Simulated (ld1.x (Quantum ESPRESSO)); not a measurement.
# Pseudopotential generation for gold: PAW, LDA (PW92)

Task: generate the file, and judge it by its errors in other configurations, its logarithmic derivatives, its ghosts and its cutoff.

The numbers are computed with ld1.x (Quantum ESPRESSO) 7.5 (LDA (PW92), scalar-relativistic, spin-unpolarised reference atom).

### Step 1. Settings

Typed settings, in words:

| Property | Result |
| --- | --- |
| element | gold (Au, Z = 79) |
| type | PAW |
| frozen core | [Kr] 4d10 4f14 5s2 |
| valence charge | 17 |
| reference configuration | 5p6 5d10 6s1 6p0 |
| partial waves | 6s (bound): rcut 1.45, rcutus 2.00 bohr; 6s channel at 0.5 Ry: rcut 1.45, rcutus 2.00 bohr; 5p (bound): rcut 1.40, rcutus 1.80 bohr; 6p (bound, empty): rcut 1.40, rcutus 1.80 bohr; 5d (bound): rcut 1.70, rcutus 2.30 bohr; 5d channel at 3.35 Ry: rcut 1.70, rcutus 2.30 bohr |
| local potential | all-electron potential smoothed inside 1.60 bohr (lloc = -2) |
| core correction | not asked for |
| augmentation charge | BESSEL, radius 1.50 bohr |

The nodes and maxima of the atom's own shells, from an earlier all-electron run, set the scale for the radii.

All-electron outer shells of the reference configuration (LDA (PW92), scalar-relativistic, ld1.x):

| shell | level (eV) | outermost node (bohr) | outermost maximum (bohr) |
| --- | --- | --- | --- |
| 5s | -108.78 | 0.48 | 0.84 |
| 4f | -81.58 | – | 0.37 |
| 5p | -60.06 | 0.52 | 0.96 |
| 5d | -7.12 | 0.56 | 1.21 |
| 6s | -6.08 | 1.11 | 2.32 |
| 6p | -0.88 | 1.32 | 3.51 |

### Step 2. Generating the potential

File Au.in:

```
 &input
   title='Au', zed=79., rel=1, dft='PW', iswitch=3,
   config='[Xe] 4f14 5d10 6s1 6p0',
   nld=3, rlderiv=2.50, eminld=-6.0, emaxld=5.0, deld=0.02
 /
 &inputp
   pseudotype=3, lpaw=.true., tm=.true., lloc=-2, rcloc=1.60,
   nlcc=.false.,
   which_augfun='BESSEL', rmatch_augfun=1.50,
   file_pseudopw='Au.UPF', file_wfcaegen='ae.wfc', file_wfcncgen='nc.wfc', file_beta='beta', file_chi='chi', file_wfcusgen='us.wfc'
 /
6
6S  1  0   1.00   0.00  1.45  2.00  0.0
6S  1  0   0.00   0.50  1.45  2.00  0.0
5P  2  1   6.00   0.00  1.40  1.80  0.0
6P  3  1   0.00   0.00  1.40  1.80  0.0
5D  3  2  10.00   0.00  1.70  2.30  0.0
5D  3  2   0.00   3.35  1.70  2.30  0.0
 &test
   configts(1)='5p6 5d10 6s1 6p0'
 /
```

On the command line:

```bash
$ ld1.x < Au.in > Au.out
```

Output in Au.out (without the banner and most projector matrices):

```text
     Program LD1 v.7.5
     --------------------------- All-electron run ----------------------------

     Au
     scalar relativistic calculation

     atomic number is 79.00
     dft =PW   lsd =0 sic =0 latt =0  beta=0.20 tr2=1.0E-14
     Exchange-correlation= PW
                           (   1   4   0   0   0   0   0)
     mesh =1279 r(mesh) = 100.03820 a.u. xmin = -7.00 dx = 0.01250
     1 Ry =  13.60569312 eV, c = 137.03599908

     n l     nl                  e(Ry)          e(Ha)          e(eV)
     1 0     1S 1( 2.00)     -5933.0776     -2966.5388    -80723.6326
     2 0     2S 1( 2.00)     -1046.9154      -523.4577    -14244.0102
     2 1     2P 1( 6.00)      -905.3116      -452.6558    -12317.3925
     3 0     3S 1( 2.00)      -247.0738      -123.5369     -3361.6107
     3 1     3P 1( 6.00)      -206.0129      -103.0064     -2802.9481
     4 0     4S 1( 2.00)       -53.5786       -26.7893      -728.9746
     4 1     4P 1( 6.00)       -40.1122       -20.0561      -545.7540
     3 2     3D 1(10.00)      -162.1069       -81.0534     -2205.5763
     5 0     5S 1( 2.00)        -7.9950        -3.9975      -108.7775
     5 1     5P 1( 6.00)        -4.4144        -2.2072       -60.0606
     4 2     4D 1(10.00)       -23.9508       -11.9754      -325.8666
     4 3     4F 1(14.00)        -5.9962        -2.9981       -81.5821
     5 2     5D 1(10.00)        -0.5230        -0.2615        -7.1158
     6 0     6S 1( 1.00)        -0.4471        -0.2235        -6.0828
     6 1     6P 1( 0.00)        -0.0648        -0.0324        -0.8820

     final scf error:  8.4E-15 reached in  42 iterations

     Etot =  -38002.725966 Ry,  -19001.362983 Ha, -517053.427329 eV

     Ekin =   42520.844689 Ry,   21260.422345 Ha,  578525.564175 eV
     Encl =  -94590.573415 Ry,  -47295.286707 Ha,-1286970.314209 eV
     Eh   =   14770.611465 Ry,    7385.305732 Ha,  200964.406832 eV
     Exc  =    -703.608706 Ry,    -351.804353 Ha,   -9573.084126 eV

     normalization and overlap integrals

     s(1S/1S) =  1.000000  <r> =   0.0169  <r2> =    0.0004  r(max) =   0.0104
     s(2S/2S) =  1.000000  <r> =   0.0712  <r2> =    0.0060  r(max) =   0.0604
     s(2P/2P) =  1.000000  <r> =   0.0643  <r2> =    0.0050  r(max) =   0.0501
     s(3S/3S) =  1.000000  <r> =   0.1840  <r2> =    0.0387  r(max) =   0.1704
     s(3P/3P) =  1.000000  <r> =   0.1852  <r2> =    0.0398  r(max) =   0.1683
     s(4S/4S) =  1.000000  <r> =   0.4073  <r2> =    0.1872  r(max) =   0.3841
     s(4P/4P) =  1.000000  <r> =   0.4339  <r2> =    0.2140  r(max) =   0.4038
     s(3D/3D) =  1.000000  <r> =   0.1677  <r2> =    0.0329  r(max) =   0.1378
     s(5S/5S) =  1.000000  <r> =   0.9258  <r2> =    0.9621  r(max) =   0.8441
     s(5P/5P) =  1.000000  <r> =   1.0720  <r2> =    1.3018  r(max) =   0.9565
     s(4D/4D) =  1.000000  <r> =   0.4586  <r2> =    0.2431  r(max) =   0.4088
     s(4F/4F) =  1.000000  <r> =   0.4987  <r2> =    0.3016  r(max) =   0.3746
     s(5D/5D) =  1.000000  <r> =   1.6213  <r2> =    3.1909  r(max) =   1.2129
     s(6S/6S) =  1.000000  <r> =   2.8370  <r2> =    9.2741  r(max) =   2.3234
     s(6P/6P) =  1.000000  <r> =   4.7729  <r2> =   27.6395  r(max) =   3.5098

     ------------------------ End of All-electron run ------------------------

     --------------------- Generating PAW atomic setup --------------------

      Generating local potential from pseudized AE potential:
      Matching radius rcloc =   1.6000
      Enforcing V''(0)=0 (lloc=-2)

      Local pseudo, rcloc= 1.617 Estimated cut-off energy=    12.49 Ry

      Computing core charge for PAW:

       r > 0.77 : true rho core
       r < 0.77 : rho core = a sin(br)/r    a=  44.37  b=   3.39

      Integrated core pseudo-charge :  14.38
      Wfc-us  6S rcutus= 2.025  Estimated cut-off energy=    10.25 Ry
      Wfc-us  6S rcutus= 2.025  Estimated cut-off energy=    11.39 Ry
      Wfc-us  5P rcutus= 1.787  Estimated cut-off energy=    27.18 Ry
      Wfc-us  6P rcutus= 1.787  Estimated cut-off energy=    50.34 Ry
      Wfc-us  5D rcutus= 2.295  Estimated cut-off energy=    22.42 Ry
      Wfc-us  5D rcutus= 2.295  Estimated cut-off energy=    20.46 Ry

     Required augmentation: BESSEL   radius:    1.500000
     Suggested rho cutoff for augmentation:  44.12 Ry

     Estimated PAW energy = -877.612188 Ryd

     The PAW screened D coefficients
     0.49980     0.58895     0.00000     0.00000     0.00000     0.00000
     0.58895     0.69299     0.00000     0.00000     0.00000     0.00000
     0.00000     0.00000    -2.69640    -0.10955     0.00000     0.00000
     0.00000     0.00000    -0.10955    -0.32517     0.00000     0.00000
     0.00000     0.00000     0.00000     0.00000    -0.66632     0.00249
     0.00000     0.00000     0.00000     0.00000     0.00249     0.52990

     The PAW descreened D coefficients (US)
     0.40510     0.43901     0.00000     0.00000     0.00000     0.00000
     0.43901     0.47699     0.00000     0.00000     0.00000     0.00000
     0.00000     0.00000     0.44229    -1.03304     0.00000     0.00000
     0.00000     0.00000    -1.03304    -1.03192     0.00000     0.00000
     0.00000     0.00000     0.00000     0.00000     3.62812     3.03587
     0.00000     0.00000     0.00000     0.00000     3.03587     1.83232

     ------------------- End of pseudopotential generation -------------------

     [... the all-electron block is printed once more ...]


     Computing logarithmic derivative in   2.48885
     Computing logarithmic derivative in   2.48885
     Computing the partial wave expansion
     R is outside the sphere for l=    0 j= 0.00
     R is outside the sphere for l=    0 j= 0.00
     R is outside the sphere for l=    1 j= 0.00
     R is outside the sphere for l=    1 j= 0.00
     R is outside the sphere for l=    2 j= 0.00
     R is outside the sphere for l=    2 j= 0.00

     ---------------------- Testing the pseudopotential ----------------------

     Au
     scalar relativistic calculation

     atomic number is 79.00   valence charge is 17.00
     dft = SLA  PW   NOGX NOGC   lsd =0 sic =0 latt =0  beta=0.20 tr2=1.0E-14
     mesh =1279 r(mesh) = 100.03820 xmin = -7.00 dx = 0.01250

     n l     nl             e AE (Ry)        e PS (Ry)    De AE-PS (Ry)
     2 1     5P   1( 6.00)       -4.41437       -4.41438        0.00000
     3 2     5D   1(10.00)       -0.52300       -0.52300        0.00000
     1 0     6S   1( 1.00)       -0.44708       -0.44708        0.00000
     3 1     6P   1( 0.00)       -0.06483       -0.06483        0.00000

     eps = 1.7E-16  iter =  6

     Etot =  -38002.725966 Ry,  -19001.362983 Ha, -517053.427329 eV
     Etotps =  -877.612141 Ry,    -438.806071 Ha,  -11940.521477 eV

     Ekin =     369.305989 Ry,     184.652994 Ha,    5024.663952 eV
     Encl =    -722.333941 Ry,    -361.166971 Ha,   -9827.853939 eV
     Ehrt =     179.024470 Ry,      89.512235 Ha,    2435.752004 eV
     Ecxc =    -703.608659 Ry,    -351.804330 Ha,   -9573.083494 eV

     ---------------------- End of pseudopotential test ----------------------
```

It took 3.4 s on 1 thread of Neoverse-V1, shared host. (Generation and the later configuration tests together.)

All-electron and pseudo partial waves u(r) = r·R(r), from the program's wave files:

| r (bohr) | 6s AE | 6s PS |
| --- | --- | --- |
| 0.115 | -0.1187 | 0.0013 |
| 0.230 | 0.0713 | 0.0048 |
| 0.345 | 0.1889 | 0.0124 |
| 0.460 | 0.0106 | 0.0259 |
| 0.575 | -0.1949 | 0.0466 |
| 0.690 | -0.2989 | 0.0752 |
| 0.805 | -0.2931 | 0.1120 |
| 0.920 | -0.2108 | 0.1565 |
| 1.035 | -0.0884 | 0.2078 |
| 1.150 | 0.0470 | 0.2643 |
| 1.265 | 0.1783 | 0.3242 |
| 1.380 | 0.2961 | 0.3852 |
| 1.495 | 0.3966 | 0.4449 |
| 1.610 | 0.4786 | 0.5010 |
| 1.725 | 0.5431 | 0.5512 |
| 1.840 | 0.5917 | 0.5935 |
| 1.955 | 0.6264 | 0.6265 |
| 2.070 | 0.6491 | 0.6491 |
| 2.185 | 0.6618 | 0.6618 |
| 2.300 | 0.6661 | 0.6661 |
| 2.415 | 0.6637 | 0.6637 |
| 2.530 | 0.6557 | 0.6557 |
| 2.645 | 0.6433 | 0.6433 |
| 2.760 | 0.6275 | 0.6275 |
| 2.875 | 0.6090 | 0.6090 |
| 2.990 | 0.5885 | 0.5885 |

(Part 1 of 2 ends here.)
